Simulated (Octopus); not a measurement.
# A workflow on CBr2Cl2 (dibromodichloromethane), part 4 of 4

Octopus 16.4. The steps go on from the part before.

**5. The triplet: energy and forces at UPZ81 LDA (scalar, in the pseudopotentials, pseudodojo_pbe potentials, box margin 4 angstrom, extra states 1, grid spacing 0.196007 angstrom, mix field default) (run 4)**

Input file geometry.xyz:

```xyz
5

Cl     0.565920    -0.917160     1.419960
C     -0.019580    -0.000060     0.042560
Cl    -1.446880     0.914840     0.497160
Br    -0.464880    -1.216860    -1.401740
Br     1.365420     1.219240    -0.557940
```

Started as:

```console
$ OMP_NUM_THREADS=1 octopus > gs.log
```

The program printed:

```text
Version                : 16.4
************************** Calculation Mode **************************
Input: [CalculationMode = gs]
Input: [SpinComponents = polarized]
******************************* Space ********************************
Octopus will run in 3 dimension(s).
Octopus will treat the system as periodic in 0 dimension(s).
Input: [AllElectronType = no]
Input: [PseudopotentialSet = pseudodojo_pbe]
Reading Coordinates from geometry.xyz
****************************** Species *******************************
  Species 'Cl'
    type             : pseudopotential
    file format      : UPF2
    valence charge   : 7.0
    atomic number    :  17
    form on file     : kleinman-bylander
    lmax             : 2
    llocal           : -1
    projectors per l : 2
    total projectors : 6
    application form : kleinman-bylander
    orbitals         :  4
    bound orbitals   :  4
  Species 'C'
    type             : pseudopotential
    file format      : UPF2
    valence charge   : 4.0
    atomic number    :   6
    form on file     : kleinman-bylander
    lmax             : 1
    llocal           : -1
    projectors per l : 2
    total projectors : 4
    application form : kleinman-bylander
    orbitals         :  4
    bound orbitals   :  4
  Species 'Br'
    type             : pseudopotential
    file format      : UPF2
    valence charge   : 7.0
    atomic number    :  35
    form on file     : kleinman-bylander
    lmax             : 2
    llocal           : -1
    projectors per l : 2
    total projectors : 6
    application form : kleinman-bylander
    orbitals         :  4
    bound orbitals   :  4
***************************** Symmetries *****************************
Symmetry elements :
Symmetry group    : C1
Input: [CurvMethod = curv_affine]
Input: [DerivativesStencil = stencil_star]
Input: [SymmetrizeDensity = no]
******************************* States *******************************
Total electronic charge  =       32.000
Number of states         =       17
States block-size        =        4
************************** Parallelization ***************************
Info: Octopus will run in *serial*
******************************** Grid ********************************
Simulation Box:
  Type = minimum
  Radius  [A] =   4.000
Main mesh:
  Spacing [A] = ( 0.196, 0.196, 0.196)    volume/point [A^3] =      0.00753
  # inner mesh =      79093
  # total mesh =     114869
  Grid Cutoff [eV] =   978.764981    Grid Cutoff [Ry] =    71.937906
Input: [StatesPack = yes]
** Warning:
**   The XCFunctional that you selected does not match the one used
**   to generate the pseudopotentials.
Input: [StatesOrthogonalization = cholesky_serial]
**************************** Theory Level ****************************
Input: [TheoryLevel = kohn_sham]
Exchange-correlation:
  Exchange
    Slater exchange (LDA)
  Correlation
    Perdew & Zunger (Modified) (LDA)
****************************** Hartree *******************************
Input: [DressedOrbitals = no]
The chosen Poisson solver is 'interpolating scaling functions'
Input: [FilterPotentials = filter_TS]
Info: Pseudopotential for Cl
  Radii for localized parts:
    local part     =  1.2 A
    non-local part =  1.4 A
    orbitals       =  4.2 A
Info: Pseudopotential for C
  Radii for localized parts:
    local part     =  1.1 A
    non-local part =  1.1 A
    orbitals       =  4.8 A
Info: Pseudopotential for Br
  Radii for localized parts:
    local part     =  1.1 A
    non-local part =  1.5 A
    orbitals       =  4.5 A
Input: [RelativisticCorrection = non_relativistic]
Input: [DFTULevel = dft_u_none]
Input: [MagneticConstrain = 0]
****************** Approximate memory requirements *******************
Mesh
  global  :       0.9 MiB
  local   :       3.5 MiB
  total   :       4.4 MiB
States
  real    :      29.8 MiB (par_kpoints + par_states + par_domains)
  complex :      59.6 MiB (par_kpoints + par_states + par_domains)
Info: Generating external potential
      done.
Input: [InteractionTiming = timing_exact]
Info: Octopus initialization completed.
Info: Starting calculation mode.
Info: Allocating ground state wave-functions
      Block       1 contains       4 states:       1 -       4
      Block       2 contains       4 states:       5 -       8
      Block       3 contains       4 states:       9 -      12
      Block       4 contains       4 states:      13 -      16
      Block       5 contains       1 states:      17 -      17
Info: Ground-state allocation done.
**************************** Eigensolver *****************************
Input: [Eigensolver = cg]
Input: [Preconditioner = pre_filter]
Input: [PreconditionerFilterFactor = 0.5000]
Input: [SubspaceDiagonalization = standard]
Input: [MixField = potential] (what to mix during SCF cycles)
Input: [MixingScheme = broyden]
Info: Mixing uses    4 steps and restarts after   20 steps.
Input: [LCAOStart = lcao_states]
Input: [LCAOScaleFactor = 1.000]
Input: [LCAOMaximumOrbitalRadius = 10.58 A]
Info: Double-precision storage for     8 extra orbitals will be allocated.
Input: [GuessMagnetDensity = ferromagnetic]
Info: Unnormalized total charge =     32.001984
Info: Renormalized total charge =     32.000000
Total Magnetic Moment:
 mz =   5.996363
Local Magnetic Moments (sphere radius [A] =   0.878):
 Ion                    mz
   1        Cl       0.532291
   2         C       1.152045
   3        Cl       0.529802
   4        Br       0.345101
   5        Br       0.354222
Info: Setting up Hamiltonian.
Info: Performing initial LCAO calculation with     20 orbitals.
Info: Getting Hamiltonian matrix elements.
Eigenvalues [eV]
 #st  Spin   Eigenvalue      Occupation
   1   up   -24.886738       1.000000
   1   dn   -23.498335       1.000000
   2   up   -22.310435       1.000000
   2   dn   -21.252801       1.000000
   3   up   -21.596120       1.000000
   3   dn   -20.676161       1.000000
   4   up   -21.222415       1.000000
   4   dn   -20.380957       1.000000
   5   up   -16.180058       1.000000
   5   dn   -14.801061       1.000000
   6   up   -12.870232       1.000000
   6   dn   -11.578836       1.000000
   7   up   -12.644666       1.000000
   7   dn   -11.381477       1.000000
   8   up   -12.491981       1.000000
   8   dn   -11.258131       1.000000
   9   up    -9.624328       1.000000
   9   dn    -8.826140       1.000000
  10   up    -9.616535       1.000000
  10   dn    -8.790841       1.000000
  11   up    -8.979580       1.000000
  11   dn    -8.154073       1.000000
  12   up    -8.798424       1.000000
  12   dn    -7.912061       1.000000
  13   up    -8.627619       1.000000
  13   dn    -7.876403       1.000000
  14   up    -8.104698       1.000000
  14   dn    -7.356677       1.000000
  15   up    -7.921459       1.000000
  15   dn    -7.195362       1.000000
  16   up    -7.746044       1.000000
  16   dn    -7.044475       0.000000
  17   up    -2.809177       1.000000
  17   dn    -1.317515       0.000000
Info: Ground-state restart information will be written to 'restart/gs'.
Info: SCF using real wavefunctions.
Info: Starting SCF iteration.
*********************** SCF CYCLE ITER #    1 ************************
 etot  = -1.91387527E+03 abs_ev   =  5.76E+00 rel_ev   =  1.40E-02
 ediff =        7.03E+01 abs_dens =  4.60E+00 rel_dens =  1.44E-01
Converged eigenvectors: 0
#  State  Spin  Eigenvalue [eV]  Occupation    Error
      1    up      -25.128093    1.000000   ( 3.6E-02)
      1    dn      -23.683294    1.000000   ( 3.0E-02)
      2    up      -22.431161    1.000000   ( 3.1E-02)
      3    up      -21.680138    1.000000   ( 2.6E-02)
      2    dn      -21.338027    1.000000   ( 2.6E-02)
      4    up      -21.291975    1.000000   ( 2.4E-02)
      3    dn      -20.733961    1.000000   ( 2.2E-02)
      4    dn      -20.428345    1.000000   ( 2.0E-02)
  [output of 14 eigenvalues skipped: maximum error = 5.4E-02]
     13    up       -8.757849    1.000000   ( 2.5E-02)
     11    dn       -8.264388    1.000000   ( 2.7E-02)
     14    up       -8.137549    1.000000   ( 1.4E-02)
     12    dn       -8.038357    1.000000   ( 2.9E-02)
     13    dn       -7.992582    1.000000   ( 2.4E-02)
     15    up       -7.945596    1.000000   ( 1.4E-02)
     16    up       -7.769793    1.000000   ( 1.3E-02)
     14    dn       -7.384776    1.000000   ( 1.6E-02)
     15    dn       -7.219335    1.000000   ( 1.4E-02)
     16    dn       -7.069158    0.000000   ( 1.4E-02)
     17    up       -3.767142    1.000000   ( 9.5E-02)
     17    dn       -2.568612    0.000000   ( 8.4E-02)
                                                                 ^
Total Magnetic Moment:
 mz =   2.000000
Local Magnetic Moments (sphere radius [A] =   0.878):
 Ion                    mz
   1        Cl       0.063996
   2         C       0.408654
   3        Cl       0.063007
   4        Br       0.246285
   5        Br       0.251803
*********************** SCF CYCLE ITER #    2 ************************
 etot  = -1.91097850E+03 abs_ev   =  4.10E+00 rel_ev   =  1.00E-02
 ediff =        1.06E-01 abs_dens =  6.96E-01 rel_dens =  2.18E-02
Converged eigenvectors: 0
#  State  Spin  Eigenvalue [eV]  Occupation    Error
      1    dn      -24.293972    1.000000   ( 7.9E-03)
      1    up      -24.085834    1.000000   ( 1.2E-02)
      2    dn      -21.662849    1.000000   ( 6.5E-03)
      2    up      -21.333504    1.000000   ( 5.2E-03)
      3    up      -21.260094    1.000000   ( 8.8E-03)
      4    up      -21.199848    1.000000   ( 7.1E-03)
      3    dn      -21.150005    1.000000   ( 4.6E-03)
      4    dn      -20.896816    1.000000   ( 4.3E-03)
  [output of 14 eigenvalues skipped: maximum error = 2.5E-02]
     12    up       -8.454816    1.000000   ( 2.4E-02)
     13    up       -8.394813    1.000000   ( 2.0E-02)
     12    dn       -8.337974    1.000000   ( 6.4E-03)
     13    dn       -8.320292    1.000000   ( 5.5E-03)
     14    up       -7.797443    1.000000   ( 7.8E-03)
     14    dn       -7.679050    1.000000   ( 2.9E-03)
     15    dn       -7.563034    1.000000   ( 2.5E-03)
     15    up       -7.521609    1.000000   ( 4.3E-03)
     16    up       -7.510888    1.000000   ( 4.4E-03)
     16    dn       -7.327221    0.000000   ( 2.7E-03)
     17    up       -3.358185    1.000000   ( 1.9E-02)
     17    dn       -3.092032    0.000000   ( 1.7E-02)
                                                                    ^
Total Magnetic Moment:
 mz =   2.000000
Local Magnetic Moments (sphere radius [A] =   0.878):
 Ion                    mz
   1        Cl       0.059028
   2         C       0.247193
   3        Cl       0.058547
   4        Br       0.258474
   5        Br       0.264621
[eigenvalue tables of the cycles between left out]
*********************** SCF CYCLE ITER #    3 ************************
 etot  = -1.89793507E+03 abs_ev   =  2.68E+00 rel_ev   =  6.61E-03
 ediff =        4.79E-01 abs_dens =  4.06E-01 rel_dens =  1.27E-02
*********************** SCF CYCLE ITER #    4 ************************
 etot  = -1.90065156E+03 abs_ev   =  8.54E-01 rel_ev   =  2.10E-03
 ediff =        9.98E-02 abs_dens =  1.77E-01 rel_dens =  5.52E-03
*********************** SCF CYCLE ITER #    5 ************************
 etot  = -1.90035572E+03 abs_ev   =  2.60E-01 rel_ev   =  6.38E-04
 ediff =        1.09E-02 abs_dens =  3.77E-01 rel_dens =  1.18E-02
*********************** SCF CYCLE ITER #    6 ************************
 etot  = -1.90002154E+03 abs_ev   =  6.76E-03 rel_ev   =  1.66E-05
 ediff =        1.23E-02 abs_dens =  1.40E-01 rel_dens =  4.37E-03
*********************** SCF CYCLE ITER #    7 ************************
 etot  = -1.89891008E+03 abs_ev   =  1.81E-01 rel_ev   =  4.45E-04
 ediff =        4.08E-02 abs_dens =  1.30E+00 rel_dens =  4.06E-02
*********************** SCF CYCLE ITER #    8 ************************
 etot  = -1.89897972E+03 abs_ev   =  3.65E-01 rel_ev   =  8.95E-04
 ediff =        2.56E-03 abs_dens =  4.16E-01 rel_dens =  1.30E-02
*********************** SCF CYCLE ITER #    9 ************************
 etot  = -1.89908424E+03 abs_ev   =  1.09E-01 rel_ev   =  2.66E-04
 ediff =        3.84E-03 abs_dens =  1.55E-01 rel_dens =  4.84E-03
*********************** SCF CYCLE ITER #   10 ************************
 etot  = -1.90134339E+03 abs_ev   =  8.57E-03 rel_ev   =  2.10E-05
 ediff =        8.30E-02 abs_dens =  7.03E-01 rel_dens =  2.20E-02
*********************** SCF CYCLE ITER #   11 ************************
 etot  = -1.90196297E+03 abs_ev   =  3.79E-02 rel_ev   =  9.28E-05
 ediff =        2.28E-02 abs_dens =  5.82E-01 rel_dens =  1.82E-02
*********************** SCF CYCLE ITER #   12 ************************
 etot  = -1.90193145E+03 abs_ev   =  5.15E-02 rel_ev   =  1.26E-04
 ediff =        1.16E-03 abs_dens =  1.22E-01 rel_dens =  3.83E-03
[... 96 further cycles ...]
*********************** SCF CYCLE ITER #  109 ************************
 etot  = -1.90236831E+03 abs_ev   =  1.19E-01 rel_ev   =  2.90E-04
 ediff =        4.74E-02 abs_dens =  5.60E-01 rel_dens =  1.75E-02
*********************** SCF CYCLE ITER #  110 ************************
 etot  = -1.90221066E+03 abs_ev   =  3.39E-02 rel_ev   =  8.31E-05
 ediff =        5.79E-03 abs_dens =  7.06E-02 rel_dens =  2.21E-03
*********************** SCF CYCLE ITER #  111 ************************
 etot  = -1.90094140E+03 abs_ev   =  1.30E-01 rel_ev   =  3.20E-04
 ediff =        4.66E-02 abs_dens =  1.25E+00 rel_dens =  3.89E-02
*********************** SCF CYCLE ITER #  112 ************************
 etot  = -1.90229088E+03 abs_ev   =  3.55E-02 rel_ev   =  8.69E-05
 ediff =        4.96E-02 abs_dens =  6.11E-01 rel_dens =  1.91E-02
*********************** SCF CYCLE ITER #  113 ************************
 etot  = -1.90217564E+03 abs_ev   =  4.08E-03 rel_ev   =  9.99E-06
 ediff =        4.24E-03 abs_dens =  5.48E-01 rel_dens =  1.71E-02
*********************** SCF CYCLE ITER #  114 ************************
 etot  = -1.90210150E+03 abs_ev   =  5.63E-02 rel_ev   =  1.38E-04
 ediff =        2.72E-03 abs_dens =  2.94E-01 rel_dens =  9.19E-03
*********************** SCF CYCLE ITER #  115 ************************
 etot  = -1.90208097E+03 abs_ev   =  4.09E-03 rel_ev   =  1.00E-05
 ediff =        7.55E-04 abs_dens =  1.58E-01 rel_dens =  4.92E-03
*********************** SCF CYCLE ITER #  116 ************************
 etot  = -1.90187363E+03 abs_ev   =  1.10E-02 rel_ev   =  2.71E-05
 ediff =        7.62E-03 abs_dens =  1.99E-01 rel_dens =  6.22E-03
*********************** SCF CYCLE ITER #  117 ************************
 etot  = -1.90043045E+03 abs_ev   =  3.37E-02 rel_ev   =  8.25E-05
 ediff =        5.30E-02 abs_dens =  1.12E+00 rel_dens =  3.49E-02
*********************** SCF CYCLE ITER #  118 ************************
 etot  = -1.90162355E+03 abs_ev   =  6.89E-03 rel_ev   =  1.69E-05
 ediff =        4.38E-02 abs_dens =  1.18E+00 rel_dens =  3.70E-02
*********************** SCF CYCLE ITER #  119 ************************
 etot  = -1.90191883E+03 abs_ev   =  3.31E-03 rel_ev   =  8.12E-06
 ediff =        1.09E-02 abs_dens =  4.74E-01 rel_dens =  1.48E-02
Converged eigenvectors: 0
#  State  Spin  Eigenvalue [eV]  Occupation    Error
      1    up      -24.220518    1.000000   ( 7.8E-05)
      1    dn      -23.959459    1.000000   ( 5.5E-05)
      2    up      -21.554887    1.000000   ( 9.9E-05)
      2    dn      -21.381961    1.000000   ( 3.0E-04)
      3    up      -21.372467    1.000000   ( 1.0E-04)
      4    up      -21.262502    1.000000   ( 6.9E-05)
      3    dn      -21.008650    1.000000   ( 2.4E-04)
      4    dn      -20.819438    1.000000   ( 4.2E-05)
  [output of 14 eigenvalues skipped: maximum error = 2.8E-04]
     13    up       -8.491041    1.000000   ( 1.2E-04)
     11    dn       -8.367087    1.000000   ( 1.1E-04)
     12    dn       -8.267196    1.000000   ( 1.4E-04)
     13    dn       -8.167101    1.000000   ( 1.2E-04)
     14    up       -7.877506    1.000000   ( 2.1E-04)
     15    up       -7.646665    1.000000   ( 7.2E-05)
     16    up       -7.625018    1.000000   ( 5.2E-05)
     14    dn       -7.448174    1.000000   ( 1.2E-04)
     15    dn       -7.371394    1.000000   ( 2.9E-04)
     16    dn       -7.364499    0.000000   ( 1.3E-04)
     17    up       -3.427317    1.000000   ( 8.0E-05)
     17    dn       -2.919624    0.000000   ( 6.3E-05)
                                                                   ^
Total Magnetic Moment:
 mz =   2.000000
Local Magnetic Moments (sphere radius [A] =   0.878):
 Ion                    mz
   1        Cl       0.089475
   2         C       0.256999
   3        Cl       0.080173
   4        Br       0.238807
   5        Br       0.244382
*********************** SCF CYCLE ITER #  120 ************************
 etot  = -1.90188258E+03 abs_ev   =  6.44E-03 rel_ev   =  1.58E-05
 ediff =        1.33E-03 abs_dens =  3.11E-02 rel_dens =  9.70E-04
Converged eigenvectors: 0
#  State  Spin  Eigenvalue [eV]  Occupation    Error
      1    up      -24.219864    1.000000   ( 5.6E-05)
      1    dn      -23.958762    1.000000   ( 2.8E-05)
      2    up      -21.552799    1.000000   ( 2.6E-05)
      2    dn      -21.380243    1.000000   ( 4.5E-05)
      3    up      -21.373088    1.000000   ( 1.0E-04)
      4    up      -21.264218    1.000000   ( 1.1E-04)
      3    dn      -21.009184    1.000000   ( 8.4E-05)
      4    dn      -20.820844    1.000000   ( 2.8E-05)
  [output of 14 eigenvalues skipped: maximum error = 3.4E-04]
     13    up       -8.491498    1.000000   ( 3.5E-04)
     11    dn       -8.366724    1.000000   ( 7.9E-05)
     12    dn       -8.267744    1.000000   ( 5.9E-05)
     13    dn       -8.166632    1.000000   ( 6.8E-05)
     14    up       -7.881470    1.000000   ( 1.1E-04)
     15    up       -7.644417    1.000000   ( 1.3E-04)
     16    up       -7.622580    1.000000   ( 5.0E-05)
     14    dn       -7.447670    1.000000   ( 9.1E-05)
     15    dn       -7.371492    1.000000   ( 3.1E-05)
     16    dn       -7.365847    0.000000   ( 2.5E-05)
     17    up       -3.427558    1.000000   ( 6.8E-05)
     17    dn       -2.919590    0.000000   ( 1.9E-05)
                                                                   ^
Total Magnetic Moment:
 mz =   2.000000
Local Magnetic Moments (sphere radius [A] =   0.878):
 Ion                    mz
   1        Cl       0.087203
   2         C       0.257054
   3        Cl       0.082680
   4        Br       0.238445
   5        Br       0.244573
Info: restarting mixing.
** Warning:
**   Some of the states are not fully converged!
** Warning:
**   SCF *not* converged after  120 iterations.
Info: Number of matrix-vector products:      74391
Octopus emitted 3 warnings.
```

It took 2.3 min on 1 thread of AMD EPYC 9R45 (Zen 5), shared host; peak memory 0.13 GiB.

The run stopped without converging.

**6. Overview of the runs**

```
run                                                                                                                                                             level  grid spacing  extra states  partner    energy (Eh)  wall time
  1      PZ81 LDA (scalar, in the pseudopotentials, pseudodojo_pbe potentials, box margin 4 angstrom, extra states 0, grid spacing 0.221 angstrom, mix field default)         0.221             0     base     -70.008187      5.4 s
  2     UPZ81 LDA (scalar, in the pseudopotentials, pseudodojo_pbe potentials, box margin 4 angstrom, extra states 1, grid spacing 0.221 angstrom, mix field default)         0.221             1  triplet  not converged       98 s
  3   PZ81 LDA (scalar, in the pseudopotentials, pseudodojo_pbe potentials, box margin 4 angstrom, extra states 0, grid spacing 0.196007 angstrom, mix field default)      0.196007             0     base     -70.011709      8.1 s
  4  UPZ81 LDA (scalar, in the pseudopotentials, pseudodojo_pbe potentials, box margin 4 angstrom, extra states 1, grid spacing 0.196007 angstrom, mix field default)      0.196007             1  triplet  not converged    2.3 min
```

**7. Summary of results**

What follows sums up all 4 parts.

```
                                 quantity         value
            run 3, PZ81 LDA: total energy  -70.01171 Eh
           run 3, PZ81 LDA: dipole moment        0.05 D
             run 3, PZ81 LDA: HOMO energy      -7.12 eV
run 3, PZ81 LDA: largest force on an atom    0.149 eV/Å
```

What this shows: Over the runs the total energy spans 0.096 eV. All runs together took 4.2 min, the longest 2.3 min. 2 of the 4 runs did not end normally.
